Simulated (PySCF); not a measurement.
# C₃H₇GeN: core binding energies at several levels of theory, part 3 of 3

PySCF 2.14.0. Atoms count from 0. Earlier steps stand in the parts before.

## 10. Core holes by ΔSCF: SCAN, non-relativistic

The job: settings as JSON, then the geometry in Å.

```
{"job": {"kind": "xps", "x2c": false}, "charge": 0, "multiplicity": 1}
C     -1.229396    -0.647620     0.615650
C     -0.643843     0.114035    -0.566491
Ge     1.130858     0.842590    -0.211670
C      2.261123    -0.654608     0.259270
N      2.902188    -1.579714     0.538842
H     -2.221513    -1.057714     0.371090
H     -1.350535    -0.000492     1.498479
H     -0.586802    -1.491616     0.910779
H     -0.553095    -0.534288    -1.452880
H     -1.288218     0.959088    -0.859907
H      1.155621     1.784053     1.001903
H      1.779951     1.506093    -1.434165
```

Level: delta-SCF UKS SCAN, pcX-2 on the ionised atom, pcseg-1 elsewhere, non-relativistic.

The program printed:

```text
ground state, core basis on atom 0 (C), 149 functions
  cycle   1  E = -2249.81226300  |g| = 5.55e-01
  cycle   2  E = -2249.59095623  |g| = 1.07e+00
  cycle   3  E = -2249.86116477  |g| = 3.60e-01
  cycle   4  E = -2249.89139822  |g| = 5.25e-02
  cycle   5  E = -2249.89204763  |g| = 1.95e-02
  cycle   6  E = -2249.89215358  |g| = 4.86e-03
  cycle   7  E = -2249.89215773  |g| = 1.28e-03
  cycle   8  E = -2249.89215545  |g| = 5.20e-04
  cycle   9  E = -2249.89215989  |g| = 7.57e-05
  E(ground) = -2250.02986800 Eh
hole in C 1s of atom 0
  cycle   1  E = -2238.64018323  |g| = 1.50e+00
  cycle   2  E = -2238.07796974  |g| = 1.74e+00
  cycle   3  E = -2239.15491447  |g| = 3.28e-01
  cycle   4  E = -2239.15009121  |g| = 3.21e-01
  cycle   5  E = -2239.19580648  |g| = 8.21e-02
  cycle   6  E = -2239.19881350  |g| = 1.27e-02
  cycle   7  E = -2239.19887428  |g| = 7.73e-03
  cycle   8  E = -2239.19890493  |g| = 2.39e-03
  cycle   9  E = -2239.19891190  |g| = 9.54e-04
  cycle  10  E = -2239.19891129  |g| = 3.31e-04
  E(ion) = -2239.33590334 Eh   <S^2> = 0.7684   hole on atom = 1.000   binding energy = 290.998 eV
ground state, core basis on atom 1 (C), 149 functions
  cycle   1  E = -2249.89374667  |g| = 4.16e-02
  cycle   2  E = -2249.89369633  |g| = 2.33e-02
  cycle   3  E = -2249.89376331  |g| = 1.70e-02
  cycle   4  E = -2249.89381143  |g| = 1.05e-02
  cycle   5  E = -2249.89383406  |g| = 1.03e-03
  cycle   6  E = -2249.89383592  |g| = 2.84e-04
  E(ground) = -2250.03153509 Eh
hole in C 1s of atom 1
  cycle   1  E = -2238.62649546  |g| = 1.51e+00
  cycle   2  E = -2237.80916842  |g| = 1.91e+00
  cycle   3  E = -2239.12462906  |g| = 4.29e-01
  cycle   4  E = -2239.05094358  |g| = 5.60e-01
  cycle   5  E = -2239.20356867  |g| = 8.91e-02
  cycle   6  E = -2239.20702623  |g| = 1.88e-02
  cycle   7  E = -2239.20721008  |g| = 6.96e-03
  cycle   8  E = -2239.20724188  |g| = 1.81e-03
  cycle   9  E = -2239.20724402  |g| = 8.79e-04
  cycle  10  E = -2239.20724450  |g| = 4.20e-04
  E(ion) = -2239.34399962 Eh   <S^2> = 0.7699   hole on atom = 1.000   binding energy = 290.823 eV
ground state, core basis on atom 3 (C), 149 functions
  cycle   1  E = -2249.89755611  |g| = 4.14e-02
  cycle   2  E = -2249.89732685  |g| = 3.66e-02
  cycle   3  E = -2249.89716448  |g| = 4.50e-02
  cycle   4  E = -2249.89761912  |g| = 5.99e-03
  cycle   5  E = -2249.89763074  |g| = 6.96e-04
  cycle   6  E = -2249.89763062  |g| = 2.67e-04
  E(ground) = -2250.03729161 Eh
hole in C 1s of atom 3
  cycle   1  E = -2238.63332834  |g| = 1.50e+00
  cycle   2  E = -2233.29432914  |g| = 2.71e+00
  cycle   3  E = -2238.19426385  |g| = 1.24e+00
  cycle   4  E = -2238.91105928  |g| = 7.95e-01
  cycle   5  E = -2239.13689209  |g| = 3.37e-01
  cycle   6  E = -2239.18010497  |g| = 1.10e-01
  cycle   7  E = -2239.18701814  |g| = 2.33e-02
  cycle   8  E = -2239.18748106  |g| = 9.45e-03
  cycle   9  E = -2239.18760358  |g| = 6.19e-03
  cycle  10  E = -2239.18767318  |g| = 3.86e-03
  cycle  11  E = -2239.18772590  |g| = 2.09e-03
  cycle  12  E = -2239.18773614  |g| = 5.67e-04
  cycle  13  E = -2239.18773691  |g| = 3.13e-04
  E(ion) = -2239.32567506 Eh   <S^2> = 0.8259   hole on atom = 1.000   binding energy = 291.478 eV
ground state, core basis on atom 4 (N), 149 functions
  cycle   1  E = -2249.90615000  |g| = 5.01e-02
  cycle   2  E = -2249.90508555  |g| = 7.43e-02
  cycle   3  E = -2249.90589257  |g| = 4.22e-02
  cycle   4  E = -2249.90628563  |g| = 3.67e-03
  cycle   5  E = -2249.90628861  |g| = 7.94e-04
  cycle   6  E = -2249.90628808  |g| = 2.06e-04
  E(ground) = -2250.04270128 Eh
hole in N 1s of atom 4
  cycle   1  E = -2234.32547506  |g| = 1.84e+00
  cycle   2  E = -2230.97879047  |g| = 2.75e+00
  cycle   3  E = -2234.58280887  |g| = 8.01e-01
  cycle   4  E = -2234.78977192  |g| = 7.51e-01
  cycle   5  E = -2234.99812714  |g| = 2.86e-01
  cycle   6  E = -2235.02953377  |g| = 6.07e-02
  cycle   7  E = -2235.03151552  |g| = 2.37e-02
  cycle   8  E = -2235.03196833  |g| = 1.08e-02
  cycle   9  E = -2235.03210545  |g| = 5.71e-03
  cycle  10  E = -2235.03217400  |g| = 2.39e-03
  cycle  11  E = -2235.03218088  |g| = 1.08e-03
  cycle  12  E = -2235.03218439  |g| = 3.92e-04
  E(ion) = -2235.16841197 Eh   <S^2> = 0.8207   hole on atom = 1.000   binding energy = 404.750 eV
```

Wall time 39 s (1 thread of Arm Neoverse N1, shared host); peak memory 0.5 GiB.

The holes in one table. −ε is the ground-state orbital energy:

| hole | stands for | environment | ΔSCF (eV) | −ε (eV) | ⟨S²⟩ |
| --- | --- | --- | --- | --- | --- |
| C1s on C0 | C0 | methyl carbon | 291.00 | 273.9 | 0.768 |
| C1s on C1 | C1 | sp3 CH2 bonded to Ge | 290.82 | 274.3 | 0.770 |
| C1s on C3 | C3 | nitrile carbon | 291.48 | 274.2 | 0.826 |
| N1s on N4 | N4 | nitrile nitrogen | 404.75 | 385.8 | 0.821 |

## 11. Results

This closing draws on all 3 parts.

| quantity | value |
| --- | --- |
| point group | C1 |
| rotational constants (main isotopes) | 4.17, 2.42, 1.66 GHz |
| C1s binding energies, SCAN/pcX-2 | C3 291.57, C0 291.10, C1 290.95 eV |
| N1s binding energies, SCAN/pcX-2 | N4 404.94 eV |
| C1s binding energies, B3LYP/pcX-2 | C3 291.71, C0 291.21, C1 290.99 eV |
| N1s binding energies, B3LYP/pcX-2 | N4 405.03 eV |
| C1s binding energies, PBE0/pcX-2 | C3 291.17, C0 290.64, C1 290.49 eV |
| N1s binding energies, PBE0/pcX-2 | N4 404.52 eV |
| C1s binding energies, PBE/pcX-2 | C3 290.67, C0 290.27, C1 290.11 eV |
| N1s binding energies, PBE/pcX-2 | N4 404.07 eV |
| C1s binding energies, HF/pcX-2 (standing for 2 of 3 atoms) | C0 290.99, C1 290.71 eV |
| C1s binding energies, SCAN/pcX-1 | C3 291.61, C0 291.10, C1 290.95 eV |
| N1s binding energies, SCAN/pcX-1 | N4 404.98 eV |
| C1s binding energies, SCAN/def2-TZVP | C3 292.03, C0 291.50, C1 291.38 eV |
| N1s binding energies, SCAN/def2-TZVP | N4 405.51 eV |
| C1s binding energies, SCAN/pcX-2, non-relativistic | C3 291.48, C0 291.00, C1 290.82 eV |
| N1s binding energies, SCAN/pcX-2, non-relativistic | N4 404.75 eV |

What this shows: Single values in the summary come from the first sound run of each kind (SCAN/pcX-2), which need not be the best level. The start of the PBE0/def2-SVP relaxation was shaken at random by about 0.01 Å, so part of the energy gained, and of the first lengths quoted, undoes that. Relaxing lowered the energy by 0.168 eV in 5 steps; the close pair that moved most is C0–H7, from 1.061 to 1.101 Å. At SCAN/pcX-2: The C1s levels kept as sound span 0.62 eV, from C1 (sp3 CH2 bonded to Ge) up to C3 (nitrile carbon). At B3LYP/pcX-2: The C1s levels kept as sound span 0.72 eV, from C1 (sp3 CH2 bonded to Ge) up to C3 (nitrile carbon). At PBE0/pcX-2: The C1s levels kept as sound span 0.67 eV, from C1 (sp3 CH2 bonded to Ge) up to C3 (nitrile carbon). At SCAN/def2-TZVP: The C1s levels kept as sound span 0.65 eV, from C1 (sp3 CH2 bonded to Ge) up to C3 (nitrile carbon). At SCAN/pcX-2, non-relativistic: The C1s levels kept as sound span 0.66 eV, from C1 (sp3 CH2 bonded to Ge) up to C3 (nitrile carbon).
